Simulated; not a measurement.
# Al2BiBr: a trial structure relaxed

Aim: relax a trial structure of Al2BiBr and see where it ends.

Computed with an electronic-structure code (DFT PBE, scalar-relativistic, plane waves, PAW, unless a step's input says otherwise).

### Step 1. The system as given

It takes space group P4/mmm (No. 123, tetragonal). Conventional cell: a = 4.939 Å, b = 4.939 Å, c = 4.242 Å, α = 90.00°, β = 90.00°, γ = 90.00°. Al (site symmetry 4/mmm) is surrounded by 2 Bi at 2.12 Å. Around Al (site symmetry 4/mmm) lie 2 Br at 2.12 Å. Bi (site symmetry 4/mmm) is surrounded by 2 Al at 2.12 Å. Br (site symmetry 4/mmm) has 2 Al at 2.12 Å in its first shell of neighbours.

Coordinates:

```cif
data_structure
_symmetry_space_group_name_H-M 'P4/mmm'
_symmetry_Int_Tables_number 123
_cell_length_a 4.9392
_cell_length_b 4.9392
_cell_length_c 4.2421
_cell_angle_alpha 90.000
_cell_angle_beta 90.000
_cell_angle_gamma 90.000
_cell_volume 103.49
loop_
_atom_site_label
_atom_site_type_symbol
_atom_site_symmetry_multiplicity
_atom_site_Wyckoff_symbol
_atom_site_fract_x
_atom_site_fract_y
_atom_site_fract_z
_atom_site_occupancy
Al1 Al 1 d 0.50000 0.50000 0.50000 1
Al2 Al 1 b 0.00000 0.00000 0.50000 1
Bi1 Bi 1 c 0.50000 0.50000 0.00000 1
Br1 Br 1 a 0.00000 0.00000 0.00000 1
```

A structure generator made this guess: random cell by space group and Wyckoff sites (P4/mmm, No. 123). The dimensions are guesses.

### Step 2. Probe: one point on a coarse mesh

Contents of input.yaml:

```yaml
crystal:
  lattice:
    - [4.93922831, 0.0, 0.0]
    - [0.0, 4.93922831, 0.0]
    - [0.0, 0.0, 4.24212543]
  atoms:
    - { symbol: Al, position: [0.5, 0.5, 0.5] }
    - { symbol: Al, position: [0.0, 0.0, 0.5] }
    - { symbol: Bi, position: [0.5, 0.5, 0.0] }
    - { symbol: Br, position: [0.0, 0.0, 0.0] }
basis:
  ecutwfc: 420
kpoints:
  mp_grid: { grid: [4, 4, 4] }
hamiltonian:
  xc: pbe
scf:
  occupations: { method: gaussian, width: 0.1 }
  lower_state_search: "off"
output:
  forces: true
  stress: true
  eigenvalues: true
```

Run with:

```bash
dft run input.yaml --threads 1 --pin off --max-ram 2560MiB --backend cpu --events-out ev --progress --plain --runs-dir out
```

Standard output, cut to the lines that bear on the results:

```text
Warning: RAYON_NUM_THREADS=1 ignored (pool sized by the plan → 1); use --threads N
[...]
Pseudopotentials: kind: paw
Pseudopotential: Al, paw, valence charge 3, recommended cutoff 420 eV (normal), Al.paw
Pseudopotential: Bi, paw, valence charge 15, recommended cutoff 420 eV (normal), Bi.paw
Pseudopotential: Br, paw, valence charge 7, recommended cutoff 420 eV (normal), Br.paw
Functional definition: PBE
[...]
Crystal: 4 atoms, lattice volume = 103.491 Å³
Basis set: ecut = 420 eV, 2027 PW (Γ), exchange–correlation on 72×72×60 points (8 copies of the dense FFT grid, shifted against one another)
Bands: 18, of which v1, the nominal top of the filled ones, is band 14 counted from 1 (13 counted from 0)
Symmetry: 16 space group operations
Space group: P4/mmm (ITA 123), of the structure as read, at distance tolerance 4.7e-5 Å
k-points: 18 of 64
[...]
SCF iter   1: F=—  HF=-16246.984771 eV  |F-HF|=—  |Δ(HF+E_count)|=         —  Δρ=4.99e-3  dr2=8.92e-2  ethr=1.77e-3  ⟨swp⟩=8.0  Hψ=2007  notcnv=0
[...]
SCF iter   7: F=-16246.964054 eV  HF=-16246.964054 eV  |F-HF|=4.19e-8  |Δ(HF+E_count)|=   6.27e-7  Δρ=6.70e-6  dr2=9.26e-8  ethr=3.57e-10  ⟨swp⟩=5.9  Hψ=1821  notcnv=0
[...]
SCF converged after 7 iterations
Free energy (F): -16246.964054 eV
[...]
E sigma→0 (E₀):  -16246.953408 eV
Entropy (-TS):   -0.021292 eV (-5.323 meV/atom)
Fermi energy:    7.111456 eV
[...]
--- Forces (eV/Å), atoms counted from 1 ---
  atom   1  Al     0.00000000    -0.00000000     0.00000000
  atom   2  Al     0.00000000     0.00000000     0.00000000
  atom   3  Bi     0.00000000     0.00000000     0.00000000
  atom   4  Br    -0.00000000    -0.00000000     0.00000000
[...]
--- Stress (GPa, compression-positive) ---
        1.927473       0.000000       0.000000
        0.000000       1.927473       0.000000
        0.000000       0.000000      87.255243
  P = ⅓ Tr σ = 30.3701 GPa (303.701 kbar)
--- Band table (eV; the first three rows and the last of 18) ---
  k-point 0: bands = ["-16.5854", "-15.9814", "-15.9814", "-15.5977", "-15.5935", "-10.7559", "-5.0575", "-0.5483", "1.4117", "1.4117", "3.9296", "4.0649", "5.8840", "5.8840", "8.8840", "8.9104", "10.6803", "10.6803"]
[...]
```

Wall time 1.3 s (1 thread of Intel Xeon 6975P-C (Granite Rapids), shared host); peak memory 0.41 GiB.

The probe gives pressure 30.4 GPa, largest force 0.00 eV/Å, gap on this mesh none (metal). A guess like this is first relaxed loosely on the coarse mesh.

### Step 3. Rough relaxation on the coarse mesh

input.yaml, as its differences from that of step 2:

```diff
@@ -23 +23,6 @@
   eigenvalues: true
+relax:
+  adjacent_minimum: "off"
+  f_tol: 0.04
+  max_steps: 70
+  cell: { stress_tol: 0.4 }
```

Run with:

```bash
dft run input.yaml --threads 1 --pin off --max-ram 2560MiB --backend cpu --events-out ev --progress --plain --runs-dir out
```

Standard output:

```text
Warning: RAYON_NUM_THREADS=1 ignored (pool sized by the plan → 1); use --threads N
Engine: dft, x86_64-unknown-linux-gnu
[... 5 set-up lines as earlier in the session ...]
  parameter kappa = 0.804
  parameter beta = 0.06672455060314922
  exchange = pbe_x(kappa = kappa, mu = beta*pi^2/3)
  correlation = pbe_c(beta = beta)
Crystal: 4 atoms, lattice volume = 103.491 Å³
Basis set: ecut = 420 eV, 2027 PW (Γ), exchange–correlation on 72×72×60 points (8 copies of the dense FFT grid, shifted against one another)
Bands: 18, of which v1, the nominal top of the filled ones, is band 14 counted from 1 (13 counted from 0)
[... 2 set-up lines as earlier in the session ...]
k-points: 18 of 64
Non-local potential: Al, projectors of the file, l = 0: 2, l = 1: 2, l = 2: 1
Non-local potential: Bi, projectors of the file, l = 0: 2, l = 1: 2, l = 2: 2, l = 3: 2
Non-local potential: Br, projectors of the file, l = 0: 2, l = 1: 2, l = 2: 2
PAW form: soft (Blöchl's): semilocal exchange-correlation on the pseudo side does not see the compensation charge
PAW one-centre angular grid: Al, 110 points (default); XC on 64 Gauss nodes
PAW one-centre angular grid: Bi, 590 points (default); XC on 64 Gauss nodes
PAW one-centre angular grid: Br, 110 points (default); XC on 64 Gauss nodes
Initial density: superposition of atomic densities (neutral atoms: chi_scale 0, normalization atom), corrected by the library's trained network
Initial wavefunctions: pseudopotential atomic-orbital guess
Functional: x = pbe(κ = 0.804, μ = 0.2195149727645171), c = pbe(β = 0.06672455060314922)
SCF iter   1: F=—  HF=-16246.984769 eV  |F-HF|=—  |Δ(HF+E_count)|=         —  Δρ=4.99e-3  dr2=8.92e-2  ethr=1.77e-3  ⟨swp⟩=8.0  Hψ=2007  notcnv=0
preconditioner: auto → Resta (q_TF=auto, 2.194 Å⁻¹)  ε∞=4.7  [insulator: Δε(μ)=0.104 eV  Ē_g=7.559 eV  σ=0.100 eV  W_gap=0.53  n_scr=18 (ndim 8)  ℏωp=14.6 eV  f_vac=0.000  D(μ)=3.48/eV (n_scr^D=26)  ε∞_Penn≈4.7]
SCF iter   2: F=—  HF=-16246.965780 eV  |F-HF|=—  |Δ(HF+E_count)|=   1.90e-2  Δρ=2.04e-3  dr2=8.11e-3  ethr=3.18e-4  ⟨swp⟩=1.5  Hψ=508  notcnv=0
preconditioner: auto → Kerker (q_TF=auto, 2.194 Å⁻¹)  [metal: Δε(μ)=0.017 eV  Ē_g=7.548 eV  σ=0.100 eV  W_gap=0.10  n_scr=18 (ndim 8)  ℏωp=14.6 eV  f_vac=0.000  D(μ)=4.27/eV (n_scr^D=30)]
SCF iter   3: F=—  HF=-16246.964411 eV  |F-HF|=—  |Δ(HF+E_count)|=   1.37e-3  Δρ=9.71e-4  dr2=1.43e-3  ethr=2.90e-5  ⟨swp⟩=2.2  Hψ=473  notcnv=0
SCF iter   4: F=—  HF=-16246.964370 eV  |F-HF|=—  |Δ(HF+E_count)|=   4.04e-5  Δρ=2.12e-4  dr2=7.57e-5  ethr=5.12e-6  ⟨swp⟩=2.7  Hψ=492  notcnv=0
SCF iter   5: F=—  HF=-16246.964051 eV  |F-HF|=—  |Δ(HF+E_count)|=   3.19e-4  Δρ=5.64e-5  dr2=6.10e-6  ethr=2.70e-7  ⟨swp⟩=2.3  Hψ=479  notcnv=0
SCF iter   6: F=—  HF=-16246.964053 eV  |F-HF|=—  |Δ(HF+E_count)|=   1.89e-6  Δρ=2.29e-5  dr2=9.37e-7  ethr=2.18e-8  ⟨swp⟩=2.3  Hψ=547  notcnv=0
SCF iter   7: F=-16246.964054 eV  HF=-16246.964054 eV  |F-HF|=4.17e-8  |Δ(HF+E_count)|=   6.27e-7  Δρ=6.68e-6  dr2=9.22e-8  ethr=3.57e-10  ⟨swp⟩=5.9  Hψ=1821  notcnv=0
SCF 1 converged in 7 iterations: F = -16246.964054 eV  dr2 = 9.22e-8
relax step   1: F+E_penalty+E_count = -16246.96405357 eV  Δ(F+E_penalty+E_count) = +0.000e0 eV  max|allowed force component| = 6.051e-28 eV/Å  Δτ_max = 0.0000 Å  P = +30.370 GPa  Ω = 103.491 Å³  (7 SCF iters, dr2 threshold 1.00e-7 eV, accepted)
Crystal: 4 atoms, lattice volume = 108.873 Å³
Basis set: ecut = 420 eV, 2099 PW (Γ), exchange–correlation on 72×72×60 points (8 copies of the dense FFT grid, shifted against one another)
Initial density: handed on by an earlier stage of this run
Initial wavefunctions: those handed on with the density
iter 1 solved again at ethr=6.03e-4 eV; its pass at ethr=3.10e-3 eV (dr2=1.69e-1 eV) is discarded
SCF iter   1: F=—  HF=-16249.275896 eV  |F-HF|=—  |Δ(HF+E_count)|=         —  Δρ=7.40e-3  dr2=1.68e-1  ethr=6.03e-4  ⟨swp⟩=1.1  Hψ=2404  notcnv=0
preconditioner: auto → Kerker (q_TF=auto, 2.176 Å⁻¹)  [metal: Δε(μ)=0.025 eV  Ē_g=7.142 eV  σ=0.100 eV  W_gap=0.14  n_scr=18 (ndim 8)  ℏωp=14.2 eV  f_vac=0.000  D(μ)=4.17/eV (n_scr^D=30)]
SCF iter   2: F=—  HF=-16249.241896 eV  |F-HF|=—  |Δ(HF+E_count)|=   3.40e-2  Δρ=4.06e-3  dr2=4.21e-2  ethr=6.00e-4  ⟨swp⟩=1.1  Hψ=326  notcnv=0
SCF iter   3: F=—  HF=-16249.229739 eV  |F-HF|=—  |Δ(HF+E_count)|=   1.22e-2  Δρ=8.85e-4  dr2=1.54e-3  ethr=1.50e-4  ⟨swp⟩=2.0  Hψ=455  notcnv=0
SCF iter   4: F=—  HF=-16249.229656 eV  |F-HF|=—  |Δ(HF+E_count)|=   8.32e-5  Δρ=2.73e-4  dr2=1.67e-4  ethr=5.49e-6  ⟨swp⟩=2.0  Hψ=540  notcnv=0
SCF iter   5: F=—  HF=-16249.229529 eV  |F-HF|=—  |Δ(HF+E_count)|=   1.27e-4  Δρ=1.01e-4  dr2=2.02e-5  ethr=5.95e-7  ⟨swp⟩=2.2  Hψ=562  notcnv=0
SCF iter   6: F=—  HF=-16249.229537 eV  |F-HF|=—  |Δ(HF+E_count)|=   8.33e-6  Δρ=2.79e-5  dr2=1.26e-6  ethr=7.23e-8  ⟨swp⟩=2.2  Hψ=500  notcnv=0
SCF iter   7: F=-16249.229539 eV  HF=-16249.229539 eV  |F-HF|=1.49e-7  |Δ(HF+E_count)|=   1.34e-6  Δρ=8.68e-6  dr2=1.34e-7  ethr=1.43e-9  ⟨swp⟩=7.0  Hψ=1717  notcnv=0
SCF 2 converged in 7 iterations: F = -16249.229539 eV  dr2 = 1.34e-7
relax step   2: F+E_penalty+E_count = -16249.22953895 eV  Δ(F+E_penalty+E_count) = -2.265e0 eV  max|allowed force component| = 1.911e-29 eV/Å  Δτ_max = 0.0000 Å  P = +19.707 GPa  Ω = 108.873 Å³  energy of the carried Pulay correction = -1.179e-3 eV  (7 SCF iters, dr2 threshold 4.00e-7 eV, accepted)
Crystal: 4 atoms, lattice volume = 113.627 Å³
Basis set: ecut = 420 eV, 2235 PW (Γ), exchange–correlation on 72×72×60 points (8 copies of the dense FFT grid, shifted against one another)
iter 1 solved again at ethr=4.51e-4 eV; its pass at ethr=3.10e-3 eV (dr2=1.26e-1 eV) is discarded
SCF iter   1: F=—  HF=-16250.768736 eV  |F-HF|=—  |Δ(HF+E_count)|=         —  Δρ=6.20e-3  dr2=1.25e-1  ethr=4.51e-4  ⟨swp⟩=1.2  Hψ=2386  notcnv=0
preconditioner: auto → Kerker (q_TF=auto, 2.160 Å⁻¹)  [metal: Δε(μ)=0.054 eV  Ē_g=6.800 eV  σ=0.100 eV  W_gap=0.28  n_scr=18 (ndim 8)  ℏωp=13.9 eV  f_vac=0.000  D(μ)=2.62/eV (n_scr^D=18)]
SCF iter   2: F=—  HF=-16250.742594 eV  |F-HF|=—  |Δ(HF+E_count)|=   2.61e-2  Δρ=3.71e-3  dr2=4.61e-2  ethr=4.46e-4  ⟨swp⟩=1.0  Hψ=324  notcnv=0
SCF iter   3: F=—  HF=-16250.728788 eV  |F-HF|=—  |Δ(HF+E_count)|=   1.38e-2  Δρ=6.30e-4  dr2=5.68e-4  ethr=1.65e-4  ⟨swp⟩=2.0  Hψ=422  notcnv=0
SCF iter   4: F=—  HF=-16250.728834 eV  |F-HF|=—  |Δ(HF+E_count)|=   4.69e-5  Δρ=1.84e-4  dr2=6.64e-5  ethr=2.03e-6  ⟨swp⟩=2.1  Hψ=652  notcnv=0
SCF iter   5: F=—  HF=-16250.728986 eV  |F-HF|=—  |Δ(HF+E_count)|=   1.51e-4  Δρ=6.25e-5  dr2=8.39e-6  ethr=2.37e-7  ⟨swp⟩=2.2  Hψ=540  notcnv=0
SCF iter   6: F=—  HF=-16250.728989 eV  |F-HF|=—  |Δ(HF+E_count)|=   3.36e-6  Δρ=1.79e-5  dr2=1.07e-6  ethr=3.00e-8  ⟨swp⟩=2.1  Hψ=472  notcnv=0
SCF iter   7: F=-16250.728989 eV  HF=-16250.728989 eV  |F-HF|=9.65e-8  |Δ(HF+E_count)|=   2.90e-7  Δρ=7.36e-6  dr2=9.40e-8  ethr=1.43e-9  ⟨swp⟩=7.3  Hψ=1654  notcnv=0
SCF 3 converged in 7 iterations: F = -16250.728989 eV  dr2 = 9.40e-8
relax step   3: F+E_penalty+E_count = -16250.72898945 eV  Δ(F+E_penalty+E_count) = -1.499e0 eV  max|allowed force component| = 1.898e-29 eV/Å  Δτ_max = 0.0000 Å  P = +12.165 GPa  Ω = 113.627 Å³  energy of the carried Pulay correction = -2.180e-3 eV  (7 SCF iters, dr2 threshold 4.00e-7 eV, accepted)
[... from here on, the SCF cycles and remarks between the steps are left out ...]
relax step   4: F+E_penalty+E_count = -16251.66415212 eV  Δ(F+E_penalty+E_count) = -9.352e-1 eV  max|allowed force component| = 3.788e-29 eV/Å  Δτ_max = 0.0000 Å  P = +6.275 GPa  Ω = 117.775 Å³  energy of the carried Pulay correction = -3.028e-3 eV  (7 SCF iters, dr2 threshold 4.00e-7 eV, accepted)
relax step   5: F+E_penalty+E_count = -16252.21507353 eV  Δ(F+E_penalty+E_count) = -5.509e-1 eV  max|allowed force component| = 3.770e-29 eV/Å  Δτ_max = 0.0000 Å  P = +2.445 GPa  Ω = 118.764 Å³  energy of the carried Pulay correction = -3.262e-3 eV  (6 SCF iters, dr2 threshold 4.00e-7 eV, accepted)
relax step   6: F+E_penalty+E_count = -16252.69092987 eV  Δ(F+E_penalty+E_count) = -4.759e-1 eV  max|allowed force component| = 6.604e-29 eV/Å  Δτ_max = 0.0000 Å  P = +0.407 GPa  Ω = 113.299 Å³  energy of the carried Pulay correction = -2.257e-3 eV  (7 SCF iters, dr2 threshold 4.00e-7 eV, accepted)
relax step   7: F+E_penalty+E_count = -16253.04679793 eV  Δ(F+E_penalty+E_count) = -3.559e-1 eV  max|allowed force component| = 4.755e-29 eV/Å  Δτ_max = 0.0000 Å  P = +1.013 GPa  Ω = 105.260 Å³  energy of the carried Pulay correction = -6.516e-4 eV  (7 SCF iters, dr2 threshold 4.00e-7 eV, accepted)
relax step   8: F+E_penalty+E_count = -16253.17167122 eV  Δ(F+E_penalty+E_count) = -1.249e-1 eV  max|allowed force component| = 6.644e-29 eV/Å  Δτ_max = 0.0000 Å  P = -0.540 GPa  Ω = 106.386 Å³  energy of the carried Pulay correction = -9.394e-4 eV  (6 SCF iters, dr2 threshold 4.00e-7 eV, accepted)
relax step   9: F+E_penalty+E_count = -16253.17158838 eV  Δ(F+E_penalty+E_count) = +8.284e-5 eV  max|allowed force component| = 3.451e-31 eV/Å  Δτ_max = 0.0000 Å  P = +0.782 GPa  Ω = 102.220 Å³  energy of the carried Pulay correction = -6.150e-5 eV  (6 SCF iters, dr2 threshold 4.00e-7 eV, rejected (line search))
relax step  10: F+E_penalty+E_count = -16253.18666779 eV  Δ(F+E_penalty+E_count) = -1.500e-2 eV  max|allowed force component| = 9.516e-30 eV/Å  Δτ_max = 0.0000 Å  P = -0.314 GPa  Ω = 104.957 Å³  energy of the carried Pulay correction = -6.476e-4 eV  (7 SCF iters, accepted)
relax step  11: F+E_penalty+E_count = -16253.42925177 eV  Δ(F+E_penalty+E_count) = -2.426e-1 eV  max|allowed force component| = 9.485e-30 eV/Å  Δτ_max = 0.0000 Å  P = +1.973 GPa  Ω = 104.957 Å³  stress off target by 6.08e0 GPa  SCF on the basis re-selected at this cell (its energy is not comparable with the rows above)  (6 SCF iters)
relax step  12: F+E_penalty+E_count = -16253.48618789 eV  Δ(F+E_penalty+E_count) = -5.694e-2 eV  max|allowed force component| = 4.743e-29 eV/Å  Δτ_max = 0.0000 Å  P = +1.130 GPa  Ω = 106.658 Å³  energy of the carried Pulay correction = -3.029e-4 eV  (5 SCF iters, dr2 threshold 4.00e-7 eV, accepted)
relax step  13: F+E_penalty+E_count = -16253.52872910 eV  Δ(F+E_penalty+E_count) = -4.254e-2 eV  max|allowed force component| = 4.730e-29 eV/Å  Δτ_max = 0.0000 Å  P = +0.181 GPa  Ω = 108.928 Å³  energy of the carried Pulay correction = -7.644e-4 eV  (5 SCF iters, dr2 threshold 4.00e-7 eV, accepted)
relax step  14: F+E_penalty+E_count = -16253.53322310 eV  Δ(F+E_penalty+E_count) = -4.494e-3 eV  max|allowed force component| = 2.161e-29 eV/Å  Δτ_max = 0.0000 Å  P = -0.095 GPa  Ω = 109.719 Å³  energy of the carried Pulay correction = -9.415e-4 eV  (5 SCF iters, dr2 threshold 4.00e-7 eV, accepted)
Basis set: ecut = 420 eV, 2165 PW (Γ), exchange–correlation on 60×60×90 points (8 copies of the dense FFT grid, shifted against one another)
iter 1 solved again at ethr=2.52e-7 eV; its pass at ethr=3.10e-3 eV (dr2=7.05e-5 eV) is discarded
SCF iter   1: F=—  HF=-16253.533435 eV  |F-HF|=—  |Δ(HF+E_count)|=         —  Δρ=3.01e-4  dr2=2.56e-6  ethr=2.52e-7  ⟨swp⟩=3.9  Hψ=2872  notcnv=0
preconditioner: auto → Kerker (q_TF=auto, 2.173 Å⁻¹)  [metal: Δε(μ)=0.038 eV  Ē_g=6.398 eV  σ=0.100 eV  W_gap=0.21  n_scr=20 (ndim 8)  ℏωp=14.2 eV  f_vac=0.000  D(μ)=3.76/eV (n_scr^D=28)]
SCF iter   2: F=—  HF=-16253.534088 eV  |F-HF|=—  |Δ(HF+E_count)|=   6.53e-4  Δρ=1.52e-4  dr2=6.68e-7  ethr=9.14e-9  ⟨swp⟩=2.1  Hψ=459  notcnv=0
SCF iter   3: F=—  HF=-16253.534288 eV  |F-HF|=—  |Δ(HF+E_count)|=   2.00e-4  Δρ=2.62e-6  dr2=7.49e-9  ethr=2.38e-9  ⟨swp⟩=2.2  Hψ=448  notcnv=0
SCF iter   4: F=-16253.534288 eV  HF=-16253.534288 eV  |F-HF|=4.67e-10  |Δ(HF+E_count)|=   2.13e-8  Δρ=8.41e-7  dr2=1.87e-9  ethr=9.14e-12  ⟨swp⟩=6.8  Hψ=1599  notcnv=0
SCF 15 converged in 4 iterations: F = -16253.534288 eV  dr2 = 1.87e-9
relax step  15: F+E_penalty+E_count = -16253.53428777 eV  Δ(F+E_penalty+E_count) = -1.065e-3 eV  max|allowed force component| = 1.825e-29 eV/Å  Δτ_max = 0.0000 Å  P = -0.098 GPa  Ω = 109.719 Å³  stress off target by 1.33e-1 GPa  SCF on the basis re-selected at this cell (its energy is not comparable with the rows above)  (4 SCF iters)
basis re-selected at this cell: Δ(F+E_penalty+E_count) = -1.065e-3 eV, ΔP = -0.004 GPa vs the last step (what re-selecting the basis moved, of the pressure what is left beyond the Pulay correction that the steps carried, after the strain that the cell walked since its last selection, with what the two solves' SCF thresholds leave and, on support functions, any second-order correction that the steps lacked; it is no measure of the basis error at this ecutwfc). The dense FFT grid was sized anew with the basis: this SCF ran on 30×30×45 points, the steps before it on 30×30×40, so part of this shift can come from that change (see relax.cell in the input reference). This SCF's stress stands 1.33e-1 GPa from its target on what of the cell is left free (relax.cell.stress_tol is 4.00e-1 GPa) and its largest allowed force component is 1.83e-29 eV/Å (relax.f_tol is 4.00e-2 eV/Å): within both
SCF converged after 4 iterations
Free energy (F): -16253.534288 eV
Harris-Foulkes:  -16253.534288 eV  (|F-HF|=4.67e-10)
Internal energy: -16253.515513 eV  (E = F + TS)
E sigma→0 (E₀):  -16253.524900 eV
Entropy (-TS):   -0.018775 eV (-4.694 meV/atom)
Fermi energy:    6.743009 eV
--- Per-component energies (eV) ---
  E_band       = -149.983515
  E_kinetic    = 473.058409
  E_local      = -2286.031861  (includes V_loc(G=0)·N_el)
  E_nonlocal   = 652.340937
  E_hartree    = 807.548069
  E_xc         = -490.674351
  E_vxc        = -299.766008  (∫ρ·V_xc dr)
  E_paw        = -13844.120540  (= ΣΔE_a)
  E_vpaw       = -304.680451  (= ΣTr[D̂ρ^β])
  E_aug_tail   = -0.000440  (compensation charges beyond the density's cutoff)
  E_ewald      = -1565.635735
  E_smearing   = -0.018775  (= −TS)
  E_closure    = -0.000000  (closes the sum)
  Σ components = -16253.534288   (vs F -16253.534288, Δ=0.00e0)
--- Forces (eV/Å), atoms counted from 1 ---
  atom   1  Al    -0.00000000     0.00000000     0.00000000
  atom   2  Al    -0.00000000     0.00000000     0.00000000
  atom   3  Bi     0.00000000     0.00000000    -0.00000000
  atom   4  Br     0.00000000     0.00000000    -0.00000000
  max |Σ_I F_I| component: 2.07e-29 eV/Å
--- Stress (GPa, compression-positive) ---
       -0.132609      -0.000000      -0.000000
       -0.000000      -0.132609       0.000000
       -0.000000       0.000000      -0.029305
  P = ⅓ Tr σ = -0.0982 GPa (-0.982 kbar)
--- Band table (eV; the first three rows and the last of 18) ---
  k-point 0: bands = ["-16.5193", "-16.5099", "-16.3647", "-16.3647", "-16.3636", "-10.2756", "-3.8038", "0.4469", "0.8583", "1.4131", "1.4131", "5.0019", "7.3359", "7.3359", "7.5110", "9.2695", "9.5391", "9.5391"]
  k-point 1: bands = ["-16.5193", "-16.5099", "-16.3647", "-16.3647", "-16.3632", "-10.2709", "-3.7622", "-0.5256", "1.4269", "1.4269", "2.1388", "4.8841", "7.2557", "7.2557", "8.2023", "9.2001", "9.2920", "9.2920"]
  k-point 2: bands = ["-16.5193", "-16.5099", "-16.3647", "-16.3647", "-16.3629", "-10.2661", "-3.7163", "-0.9593", "1.4409", "1.4409", "2.8063", "5.5820", "6.6783", "7.1717", "7.1717", "9.1343", "9.1343", "10.1131"]
  k-point 17: bands = ["-16.5503", "-16.4901", "-16.3692", "-16.3692", "-16.3402", "-9.7751", "-4.0372", "0.1021", "0.1021", "1.0944", "2.2784", "4.5504", "4.5504", "5.2591", "8.6591", "8.8643", "9.2485", "9.2485"]
--- Relaxed structure (13 steps of the walk, 12 accepted, 2 SCFs on fresh bases) ---
  F+E_penalty+E_count = -16253.53428777 eV   max|allowed force component| = 1.825e-29 eV/Å   (the final SCF, on the basis selected at the relaxed cell)
  cell:  # Å, volume = 109.7189 Å³
    - [4.25285668954228, 2.583306097507648e-33, 0.0]
    - [2.583306097507648e-33, 4.25285668954228, 0.0]
    - [0.0, 0.0, 6.066246907341415]
  atoms:
    - { symbol: Al, position: [0.5, 0.5, 0.5000000000000001] }
    - { symbol: Al, position: [-1.1935273690885535e-36, 7.496732233388018e-38, 0.5000000000000001] }
    - { symbol: Bi, position: [0.5, 0.5, 0.0] }
    - { symbol: Br, position: [-2.177622219371145e-37, -7.734723724585837e-38, 0.0] }
```

Run time: 20 s. Hardware: 1 thread of Intel Xeon 6975P-C (Granite Rapids), shared host; peak memory 0.44 GiB.

Step by step:

```
step  energy from step 1 (eV/cell)  largest force component (eV/Å)  pressure (GPa)  volume (Å³)
   1                        0.0000                          0.0000           30.37       103.49
   2                       -2.2655                          0.0000           19.71       108.87
   3                       -3.7649                          0.0000           12.16       113.63
   4                       -4.7001                          0.0000            6.27       117.78
   5                       -5.2510                          0.0000            2.45       118.76
   6                       -5.7269                          0.0000            0.41       113.30
   7                       -6.0827                          0.0000            1.01       105.26
   8                       -6.2076                          0.0000           -0.54       106.39
   9                       -6.2075                          0.0000            0.78       102.22
  10                       -6.2226                          0.0000           -0.31       104.96
  11                       -6.4652                          0.0000            1.97       104.96
  12                       -6.5221                          0.0000            1.13       106.66
  13                       -6.5647                          0.0000            0.18       108.93
  14                       -6.5692                          0.0000           -0.09       109.72
  15                       -6.5702                          0.0000           -0.10       109.72
```

Step 1 is the start. Steps 11, 15 each repeat the geometry before them on a plane-wave basis chosen anew, so the energy can jump there without any move. Step 9 was tried and not accepted.

|  | before | after | change |
| --- | --- | --- | --- |
| a (Å) | 4.939 | 4.253 | -13.9 % |
| b (Å) | 4.939 | 4.253 | -13.9 % |
| c (Å) | 4.242 | 6.066 | +43.0 % |
| volume (Å³/atom) | 25.87 | 27.43 | +6.0 % |
| shortest distance (Å) | 2.121 | 3.007 | +41.8 % |
| space group (0.01 Å) | P4/mmm | P4/mmm | same |

Forces and stress were held to the start's 16 operations: a distortion of lower symmetry was not tested.

(Continued in part 2 of 2.)
